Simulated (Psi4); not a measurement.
# HF/STO-3G run of BSiH4O2F (SMILES OB(F)O[SiH3])

What is the energy change on altering one bond length of BSiH4O2F at HF/STO-3G? 

The results are computed with Psi4 1.11.

1 further run of the same task is left out (it didn't finish).

## 1. The system as given

The species is BSiH4O2F (9 atoms), meant as a singlet with charge 0. SMILES: `OB(F)O[SiH3]`. The shape is that of a PBE0-D4/def2-TZVP optimisation. This is one conformer, not always the lowest.

Bond lengths: O1–B2 1.359 Å, B2–F3 1.334 Å, B2–O4 1.348 Å, O4–Si5 1.655 Å, O1–H6 0.960 Å, Si5–H7 1.480 Å, Si5–H8 1.484 Å, Si5–H9 1.484 Å. Some angles: O1–B2–F3 120.0°, O1–B2–O4 121.1°, F3–B2–O4 118.9°, B2–O4–Si5 131.9°, B2–O1–H6 113.4°, O4–Si5–H7 106.4°, O4–Si5–H8 110.2°, O4–Si5–H9 110.2°, H7–Si5–H8 110.1°, H7–Si5–H9 110.1°.

## 2. A single-point energy at HF/STO-3G

Contents of input.json:

```json
{
 "schema_name": "qcschema_input",
 "schema_version": 1,
 "molecule": {
  "schema_name": "qcschema_molecule",
  "schema_version": 2,
  "symbols": ["O", "B", "F", "O", "Si", "H", "H", "H", "H"],
  "geometry": [-3.05020694, 1.05201053, 0.74455209, -0.74719771, 2.1866021, 0.6665064, -0.52402105, 4.63134079, 1.24325082, 1.33962685, 0.88231313, 0.0117163, 1.76538215, -2.10685566, -0.8031336, -4.38888892, 2.17299607, 1.23606986, 4.50113866, -2.40732211, -1.30561178, 0.29196269, -2.69777302, -3.11389071, 0.97925608, -3.80023924, 1.28841527],
  "molecular_charge": 0,
  "molecular_multiplicity": 1,
  "fix_symmetry": "c1",
  "fix_com": true,
  "fix_orientation": true
 },
 "driver": "energy",
 "model": {
  "method": "hf",
  "basis": "STO-3G"
 },
 "keywords": {
  "puream": true,
  "e_convergence": 1e-09,
  "d_convergence": 1e-08,
  "scf_type": "pk"
 }
}
```

Started as:

```console
$ psi4 --qcschema input.json -n 1 --memory 2200MB
```

stdout:

```text
[...]
  Running in c1 symmetry.
[...]
  Nuclear repulsion =  222.106224998276275
[...]
  Multiplicity = 1
[...]
  Nalpha       = 24
  Nbeta        = 24
[...]
    Number of basis functions: 33
[...]
   @RHF iter   1:  -558.10802184395243   -3.12600e+00   1.20115e-02 DIIS/ADIIS
[...]
   @RHF iter  11:  -558.22068648255015   -1.02318e-12   2.55339e-09 DIIS
[...]
    Orbital Energies [Eh]
    ---------------------
    Doubly Occupied:
       1A    -68.023885     2A    -25.902264     3A    -20.252330
       4A    -20.193161     5A     -7.469663     6A     -6.001183
       7A     -4.027171     8A     -4.026448     9A     -4.026297
      10A     -1.477583    11A     -1.292292    12A     -1.242739
      13A     -0.714156    14A     -0.657154    15A     -0.589878
      16A     -0.557464    17A     -0.536765    18A     -0.472644
      19A     -0.459344    20A     -0.439048    21A     -0.415392
      22A     -0.403880    23A     -0.363160    24A     -0.347418
[...]
  @RHF Final Energy:  -558.22068648255015
   => Energetics <=
    Nuclear Repulsion Energy =            222.1062249982762751
    One-Electron Energy =               -1220.8711815755666521
    Two-Electron Energy =                 440.5442700947402273
    Total Energy =                       -558.2206864825501498
[...]
 Multipole Moments:
 ------------------------------------------------------------------------------------
     Multipole            Electronic (a.u.)      Nuclear  (a.u.)        Total (a.u.)
 ------------------------------------------------------------------------------------
 L = 1.  Multiply by 2.5417464519 to convert [e a0] to [Debye]
 Dipole X            :         -4.2392050            3.9619999           -0.2772051
 Dipole Y            :        -32.1537551           31.8613494           -0.2924057
 Dipole Z            :         -7.4623148            7.4330487           -0.0292661
 Magnitude           :                                                    0.4039806
[...]
```

The result, in JSON:

```text
{
 "driver": "energy",
 "model": {
  "method": "hf",
  "basis": "STO-3G"
 },
 "success": true,
 "return_result": -558.2206864825501,
 "properties": {
  "calcinfo_nbasis": 33,
  "calcinfo_nmo": 33,
  "calcinfo_nalpha": 24,
  "calcinfo_nbeta": 24,
  "calcinfo_natom": 9,
  "nuclear_repulsion_energy": 222.10622499827628,
  "return_energy": -558.2206864825501,
  "scf_one_electron_energy": -1220.8711815755667,
  "scf_two_electron_energy": 440.5442700947402,
  "scf_dipole_moment": [-0.27720512814396514, -0.29240574169612543, -0.029266070633405583],
  "scf_total_energy": -558.2206864825501,
  "scf_iterations": 11
 }
}
```

Run time: 1.8 s. Hardware: 1 thread of AMD EPYC 7R43 (Zen 3), shared host; peak memory 0.18 GiB.

## 3. The distorted shape, same level

Contents of input.json:

```json
{
 "schema_name": "qcschema_input",
 "schema_version": 1,
 "molecule": {
  "schema_name": "qcschema_molecule",
  "schema_version": 2,
  "symbols": ["O", "B", "F", "O", "Si", "H", "H", "H", "H"],
  "geometry": [-2.31353878, 1.34745221, 1.8998664, -0.01052955, 2.48204377, 1.82182071, 0.2126471, 4.92678246, 2.39856512, 2.07629501, 1.1777548, 1.1670306, 2.5020503, -1.81141398, 0.3521807, -3.65222077, 2.46843774, 2.39138416, 5.23780681, -2.11188044, -0.15029748, 0.29196269, -2.69777302, -3.11389071, 1.71592423, -3.50479756, 2.44372957],
  "molecular_charge": 0,
  "molecular_multiplicity": 1,
  "fix_symmetry": "c1",
  "fix_com": true,
  "fix_orientation": true
 },
 "driver": "energy",
 "model": {
  "method": "scf",
  "basis": "STO-3G"
 },
 "keywords": {
  "puream": true,
  "e_convergence": 1e-09,
  "d_convergence": 1e-08,
  "scf_type": "pk"
 }
}
```

Started as:

```console
$ psi4 --qcschema input.json -n 1 --memory 2200MB
```

stdout:

```text
[...]
  Running in c1 symmetry.
[...]
  Nuclear repulsion =  219.717760316611418
[...]
  Multiplicity = 1
[...]
  Nalpha       = 24
  Nbeta        = 24
[...]
    Number of basis functions: 33
[...]
   @RHF iter   1:  -557.93529260825744   -3.11216e+00   1.25182e-02 ADIIS/DIIS
[...]
   @RHF iter  11:  -558.07063626539400   -7.95808e-13   4.78437e-09 DIIS
[...]
    Orbital Energies [Eh]
    ---------------------
    Doubly Occupied:
       1A    -68.026792     2A    -25.909035     3A    -20.257991
       4A    -20.209079     5A     -7.477584     6A     -6.006757
       7A     -4.032007     8A     -4.031232     9A     -4.030933
      10A     -1.483257    11A     -1.297843    12A     -1.252620
      13A     -0.709025    14A     -0.656912    15A     -0.593044
      16A     -0.555792    17A     -0.539203    18A     -0.477312
      19A     -0.446759    20A     -0.426800    21A     -0.418254
      22A     -0.397079    23A     -0.366509    24A     -0.268885
[...]
  @RHF Final Energy:  -558.07063626539400
   => Energetics <=
    Nuclear Repulsion Energy =            219.7177603166114181
    One-Electron Energy =               -1215.8353858022805980
    Two-Electron Energy =                 438.0469892202751794
    Total Energy =                       -558.0706362653938868
[...]
 Multipole Moments:
 ------------------------------------------------------------------------------------
     Multipole            Electronic (a.u.)      Nuclear  (a.u.)        Total (a.u.)
 ------------------------------------------------------------------------------------
 L = 1.  Multiply by 2.5417464519 to convert [e a0] to [Debye]
 Dipole X            :        -38.7316055           38.5854032           -0.1462023
 Dipole Y            :        -45.9104549           45.7471081           -0.1633469
 Dipole Z            :        -61.4755154           61.7328210            0.2573056
 Magnitude           :                                                    0.3380288
[...]
```

The result, in JSON:

```text
{
 "driver": "energy",
 "model": {
  "method": "scf",
  "basis": "STO-3G"
 },
 "success": true,
 "return_result": -558.070636265394,
 "properties": {
  "calcinfo_nbasis": 33,
  "calcinfo_nmo": 33,
  "calcinfo_nalpha": 24,
  "calcinfo_nbeta": 24,
  "calcinfo_natom": 9,
  "nuclear_repulsion_energy": 219.71776031661142,
  "return_energy": -558.070636265394,
  "scf_one_electron_energy": -1215.8353858022806,
  "scf_two_electron_energy": 438.0469892202752,
  "scf_dipole_moment": [-0.14620231798109984, -0.16334686791615383, 0.25730558194253916],
  "scf_total_energy": -558.070636265394,
  "scf_iterations": 11
 }
}
```

Run time: 1.7 s. Hardware: 1 thread of AMD EPYC 7R43 (Zen 3), shared host; peak memory 0.18 GiB.

## 4. Summary of results

At HF/STO-3G:

```
                                                          quantity          value
                                         first shape: total energy  -558.22069 Eh
                                        first shape: dipole moment         1.03 D
                                          first shape: HOMO energy       -9.45 eV
                                          first shape: LUMO energy       10.60 eV
                                        first shape: HOMO–LUMO gap       20.05 eV
                                     distorted shape: total energy  -558.07064 Eh
                                    distorted shape: dipole moment         0.86 D
                                      distorted shape: HOMO energy       -7.32 eV
                                      distorted shape: LUMO energy        6.14 eV
                                    distorted shape: HOMO–LUMO gap       13.46 eV
energy change with the Si5–H8 bond stretched from 1.484 to 2.225 Å       4.083 eV
```

**Reading.** With the Si5–H8 bond stretched from 1.484 to 2.225 Å the energy rises by 4.08 eV (394 kJ/mol). The first shape isn't relaxed at this level, so the change isn't measured from a minimum. The minimal basis adds a large error of its own.
